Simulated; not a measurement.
# AcRuSi (BaPtSb type): how the settings move a single-point run

How sensitive is a single-point run of AcRuSi (BaPtSb type) to its settings? A reference run comes first, then two runs with altered input.

Method: reference: DFT PBEsol, scalar-relativistic, plane waves, PAW.

### 1 Starting point

The structure is hexagonal, space group P-6m2 (No. 187). The conventional cell has a = 4.132 Å, b = 4.132 Å, c = 4.573 Å, α = 90.00°, β = 90.00°, γ = 120.00°. Ac (site symmetry -6m2) has 6 Ru at 3.30 Å and 6 Si at 3.30 Å as nearest neighbours. Ru (site symmetry -6m2) is surrounded by 3 Si at 2.39 Å. Si (site symmetry -6m2) is surrounded by 3 Ru at 2.39 Å and 6 Ac at 3.30 Å.

Coordinates:

```
Ac Ru Si
1.0
     4.13169    0.00000    0.00000
    -2.06585    3.57815    0.00000
     0.00000    0.00000    4.57284
Ac Ru Si
1 1 1
Direct
  0.00000 0.00000 0.00000
  0.66667 0.33333 0.50000
  0.33333 0.66667 0.50000
```

### 2 The reference run

The input, input.yaml:

```yaml
crystal:
  lattice:
    - [4.1316927638, 0.0, 0.0]
    - [-2.0658463819, 3.5781508941, 0.0]
    - [0.0, 0.0, 4.5728380571]
  atoms:
    - { symbol: Ac, position: [0.0, 0.0, 0.0] }
    - { symbol: Ru, position: [0.6666666667, 0.3333333333, 0.5] }
    - { symbol: Si, position: [0.3333333333, 0.6666666667, 0.5] }
basis:
  ecutwfc: 600
  ecutrho_ratio: 5
kpoints:
  mp_grid: { grid: [8, 8, 8] }
  band_path:
    path:
      - [[0.0, 0.0, 0.0], [0.5, 0.0, 0.0], [0.33333333, 0.33333333, 0.0], [0.0, 0.0, 0.0], [0.0, 0.0, 0.5], [0.5, 0.0, 0.5], [0.33333333, 0.33333333, 0.5], [0.0, 0.0, 0.5]]
      - [[0.5, 0.0, 0.5], [0.5, 0.0, 0.0]]
      - [[0.33333333, 0.33333333, 0.5], [0.33333333, 0.33333333, 0.0]]
    npoints: 14
hamiltonian:
  xc: pbesol
scf:
  occupations: { method: gaussian, width: 0.05 }
  n_extra_bands: 15
output:
  forces: true
  stress: true
  eigenvalues: true
  populations: true
  hubbard: { sites: [{ species: Ac, l: f }] }
  dos: { projected: true, de: 0.02, nscf_kmesh: { grid: [12, 12, 12] } }
  bader: false
  write_density: true
  write_potential: true
  elf: true
  volumetric_format: npy
```

On the command line:

```console
dft run input.yaml --threads 4 --pin off --max-ram 4096MiB --backend cpu --events-out ev --progress --plain --runs-dir out
```

Excerpt of the output:

```text
[...]
Basis set: ecut = 600 eV, 2245 PW (Γ), exchange–correlation on 80×80×90 points (8 copies of the dense FFT grid, shifted against one another)
[...]
k-points: 50 of 512 (time reversal used)
[...]
SCF iter   1: F=—  HF=-22305.184590 eV  |F-HF|=—  |Δ(HF+E_count)|=         —  Δρ=2.15e-1  dr2=6.32e1  ethr=3.10e-3  ⟨swp⟩=9.3  Hψ=10382  notcnv=0  defer=92
preconditioner: auto → Kerker (q_TF=auto, 2.510 Å⁻¹)  [metal: Δε(μ)=0.013 eV  Ē_g=10.796 eV  σ=0.050 eV  W_gap=0.15  n_scr=20 (ndim 8)  ℏωp=20.7 eV  f_vac=0.000  D(μ)=4.15/eV (n_scr^D=40)]
SCF iter   2: F=—  HF=-22299.690028 eV  |F-HF|=—  |Δ(HF+E_count)|=    5.49e0  Δρ=1.08e-1  dr2=1.55e1  ethr=3.10e-3  ⟨swp⟩=2.9  Hψ=3407  notcnv=0  defer=466
[...]
SCF iter   7: F=—  HF=-22297.907901 eV  |F-HF|=—  |Δ(HF+E_count)|=   7.37e-6  Δρ=4.44e-5  dr2=1.84e-6  ethr=1.74e-7  ⟨swp⟩=2.0  Hψ=2087  notcnv=0  defer=488
SCF iter   8: F=-22297.907901 eV  HF=-22297.907901 eV  |F-HF|=4.08e-8  |Δ(HF+E_count)|=   6.23e-8  Δρ=1.07e-5  dr2=8.95e-8  ethr=2.44e-10  ⟨swp⟩=16.4  Hψ=17189  notcnv=0
[...]
SCF converged after 8 iterations
Free energy (F): -22297.907901 eV
[...]
E sigma→0 (E₀):  -22297.904650 eV
[...]
Fermi energy:    14.939684 eV
[...]
  P = ⅓ Tr σ = 0.0121 GPa (0.121 kbar)
[...]
```

Wall time 46 s (4 threads of an Arm CPU, shared host); peak memory 0.75 GiB.

### 3 Variant: xc r2scan, hubbard.sites [{species: Ac, l: f, u_eff: 4.0}], hubbard.double_counting amf

The input, input.yaml:

```yaml
crystal:
  lattice:
    - [4.13169276381, 0.0, 0.0]
    - [-2.065846381905, 3.578150894092, 0.0]
    - [0.0, 0.0, 4.5728380571]
  atoms:
    - { symbol: Ac, position: [0.0, 0.0, 0.0] }
    - { symbol: Ru, position: [0.6666666666667, 0.3333333333333, 0.5] }
    - { symbol: Si, position: [0.3333333333333, 0.6666666666667, 0.5] }
basis:
  ecutwfc: 600
  ecutrho_ratio: 5
kpoints:
  mp_grid: { grid: [8, 8, 8] }
hamiltonian:
  xc: r2scan
  hubbard: { sites: [{ species: Ac, l: f, u_eff: 4.0 }], double_counting: amf }
scf:
  occupations: { method: gaussian, width: 0.05 }
output:
  forces: true
  stress: true
```

On the command line:

```console
dft run input.yaml --threads 4 --pin off --max-ram 4096MiB --backend cpu --events-out ev --progress --plain --runs-dir out
```

What it wrote, shortened:

```text
Warning: RAYON_NUM_THREADS=4 ignored (pool sized by the plan → 4); use --threads N
Ac: projections on atomic orbitals take those of the free atom [Xe 4f14] 5d10 5f0 6s2 6p6 6d1 7s2, of charge +0.00 (hamiltonian.pseudopotentials.projection_atoms); the dataset's partial waves leave at most 8.6e-6 of an orbital's norm unspanned inside its sphere
Ru: projections on atomic orbitals take those of the free atom [Ar 3d10] 4s2 4p6 4d7 5s1, of charge +0.00 (hamiltonian.pseudopotentials.projection_atoms); the dataset's partial waves leave at most 8.1e-6 of an orbital's norm unspanned inside its sphere
Si: projections on atomic orbitals take those of the free atom [Ne] 3s2 3p2, of charge +0.00 (hamiltonian.pseudopotentials.projection_atoms); the dataset's partial waves leave at most 6.1e-8 of an orbital's norm unspanned inside its sphere
[...]
Pseudopotentials: kind: paw
Pseudopotential: Ac, paw, valence charge 21, recommended cutoff 590 eV (normal), Ac.paw
Pseudopotential: Ru, paw, valence charge 16, recommended cutoff 500 eV (meta_gga), Ru.paw
Pseudopotential: Si, paw, valence charge 4, recommended cutoff 500 eV (meta_gga), Si.paw
Functional definition: r2SCAN
[...]
Crystal: 3 atoms, lattice volume = 67.604 Å³
Basis set: ecut = 600 eV, 2245 PW (Γ), exchange–correlation on 160×160×180 points (64 copies of the dense FFT grid, shifted against one another)
Bands: 25, of which v1, the nominal top of the filled ones, is band 21 counted from 1 (20 counted from 0)
Symmetry: 12 space group operations
Space group: P-6m2 (ITA 187), of the structure as read, at distance tolerance 4.1e-5 Å
k-points: 50 of 512 (time reversal used)
[...]
SCF iter   1: F=—  HF=-22579.650725 eV  |F-HF|=—  |Δ(HF+E_count)|=         —  Δρ=1.93e-1  dr2=4.86e1  dr2_τ=1.79e0  ethr=3.10e-3  ⟨swp⟩=11.4  Hψ=7893  notcnv=0
[...]
SCF iter   9: F=-22574.200222 eV  HF=-22574.200222 eV  |F-HF|=7.85e-9  |Δ(HF+E_count)|=   1.64e-7  Δρ=7.04e-6  dr2=5.29e-8  dr2_τ=1.28e-9  ethr=2.44e-10  ⟨swp⟩=6.0  Hψ=5624  notcnv=0
[...]
SCF converged after 9 iterations
Free energy (F): -22574.200222 eV
[...]
E sigma→0 (E₀):  -22574.197589 eV
Entropy (-TS):   -0.005265 eV (-1.755 meV/atom)
Fermi energy:    15.168316 eV
[...]
DFT+U double counting: amf (around mean field; hamiltonian.hubbard.double_counting)
--- Forces (eV/Å), atoms counted from 1 ---
  atom   1  Ac     0.00000000    -0.00000000     0.00000000
  atom   2  Ru    -0.00000000    -0.00000000     0.00000000
  atom   3  Si     0.00000000    -0.00000000     0.00000000
[...]
--- Stress (GPa, compression-positive) ---
        3.464736      -0.000000       0.000000
        0.000000       3.464736       0.000000
        0.000000       0.000000       3.993160
  P = ⅓ Tr σ = 3.6409 GPa (36.409 kbar)
Occupation matrices written to <dir>
```

It took 18 s on 4 threads of an Arm CPU, shared host; peak memory 0.9 GiB.

After a change of functional the difference of the totals has no physical meaning; the pressure goes from 0.0 to 3.6 GPa. The Hubbard U changed too.

### 4 Variant: hubbard.sites [{species: Ac, l: f, u_eff: 3.0}], hubbard.double_counting amf, n_extra_bands 32

The input, input.yaml:

```yaml
crystal:
  lattice:
    - [4.13169276381, 0.0, 0.0]
    - [-2.065846381905, 3.578150894092, 0.0]
    - [0.0, 0.0, 4.5728380571]
  atoms:
    - { symbol: Ac, position: [0.0, 0.0, 0.0] }
    - { symbol: Ru, position: [0.6666666666667, 0.3333333333333, 0.5] }
    - { symbol: Si, position: [0.3333333333333, 0.6666666666667, 0.5] }
basis:
  ecutwfc: 600
  ecutrho_ratio: 5
kpoints:
  mp_grid: { grid: [8, 8, 8] }
hamiltonian:
  xc: pbesol
  hubbard: { sites: [{ species: Ac, l: f, u_eff: 3.0 }], double_counting: amf }
scf:
  occupations: { method: gaussian, width: 0.05 }
  n_extra_bands: 32
output:
  forces: true
  stress: true
```

On the command line:

```console
dft run input.yaml --threads 4 --pin off --max-ram 4096MiB --backend cpu --events-out ev --progress --plain --runs-dir out
```

What it wrote, shortened:

```text
Warning: RAYON_NUM_THREADS=4 ignored (pool sized by the plan → 4); use --threads N
Ac: projections on atomic orbitals take those of the free atom [Xe 4f14] 5d10 5f0 6s2 6p6 6d1 7s2, of charge +0.00 (hamiltonian.pseudopotentials.projection_atoms); the dataset's partial waves leave at most 8.6e-6 of an orbital's norm unspanned inside its sphere
Ru: projections on atomic orbitals take those of the free atom [Ar 3d10] 4s2 4p6 4d7 5s1, of charge +0.00 (hamiltonian.pseudopotentials.projection_atoms); the dataset's partial waves leave at most 8.1e-6 of an orbital's norm unspanned inside its sphere
Si: projections on atomic orbitals take those of the free atom [Ne] 3s2 3p2, of charge +0.00 (hamiltonian.pseudopotentials.projection_atoms); the dataset's partial waves leave at most 6.1e-8 of an orbital's norm unspanned inside its sphere
scf.n_extra_bands = 32 over 21 filled bands (N_el = 41.0): the run solves 53 bands
[...]
SCF iter   1: F=—  HF=-22305.182887 eV  |F-HF|=—  |Δ(HF+E_count)|=         —  Δρ=2.15e-1  dr2=6.29e1  ethr=3.10e-3  ⟨swp⟩=7.8  Hψ=14966  notcnv=0  defer=843
[...]
SCF iter  10: F=-22297.909194 eV  HF=-22297.909194 eV  |F-HF|=1.51e-9  |Δ(HF+E_count)|=   2.75e-8  Δρ=1.51e-6  dr2=3.08e-9  ethr=2.44e-10  ⟨swp⟩=3.0  Hψ=4644  notcnv=0
[...]
SCF converged after 10 iterations
Free energy (F): -22297.909194 eV
[...]
E sigma→0 (E₀):  -22297.905933 eV
Entropy (-TS):   -0.006522 eV (-2.174 meV/atom)
Fermi energy:    14.939681 eV
[...]
DFT+U double counting: amf (around mean field; hamiltonian.hubbard.double_counting)
--- Forces (eV/Å), atoms counted from 1 ---
  atom   1  Ac     0.00000000    -0.00000000     0.00000000
  atom   2  Ru     0.00000000    -0.00000000     0.00000000
  atom   3  Si    -0.00000000    -0.00000000     0.00000000
[...]
--- Stress (GPa, compression-positive) ---
       -0.032305      -0.000000       0.000000
       -0.000000      -0.032305       0.000000
        0.000000       0.000000       0.084705
  P = ⅓ Tr σ = 0.0067 GPa (0.067 kbar)
Occupation matrices written to <dir>
```

It took 15 s on 4 threads of an Arm CPU, shared host; peak memory 0.75 GiB.

Changing the Hubbard U and band count hardly moves the energy: -0.4 meV/atom.

### 5 Side by side

```tsv
run	ending	energy change	pressure (GPa)	gap (eV)	force (eV/Å)	cycles	time
reference	converged	0	0.0	0.00	0.00	8	46 s (other work)
1: xc r2scan, hubbard.sites [{species: Ac, l: f, u_eff: 4.0}], hubbard.double_counting amf	converged	not comparable	3.6	0.00	0.00	9	18 s
2: hubbard.sites [{species: Ac, l: f, u_eff: 3.0}], hubbard.double_counting amf, n_extra_bands 32	converged	-0.4 meV/atom (with the U term)	0.0	0.00	0.00	10	15 s
```

Times don't compare one to one where runs were asked for different outputs or read a saved state (see the inputs); cycles count all SCF loops of a run, searches for a lower state included, where those made up much of it.

Residual by cycle in the longest SCF loop of each run; runs are numbered as in the table. The quantity is the density residual dr2, in eV.

```tsv
cycle	reference	run 1	run 2
1	63.2	48.6	62.9
2	15.5	6.88	11
3	0.104	0.298	0.37
4	0.0179	0.0188	0.0312
5	0.00157	0.00625	0.0109
6	7.1e-5	2.1e-4	2.0e-4
7	1.8e-6	8.3e-6	1.3e-5
8	9.0e-8	6.7e-7	3.3e-7
9	-	5.3e-8	1.8e-7
10	-	-	3.1e-9
```

**Reading.** The pressure spans 0.0 to 3.6 GPa over the reference and the variants of the same charge on sound settings. The sound run has no spin polarisation; with Ru present, a magnetic state may lie lower.
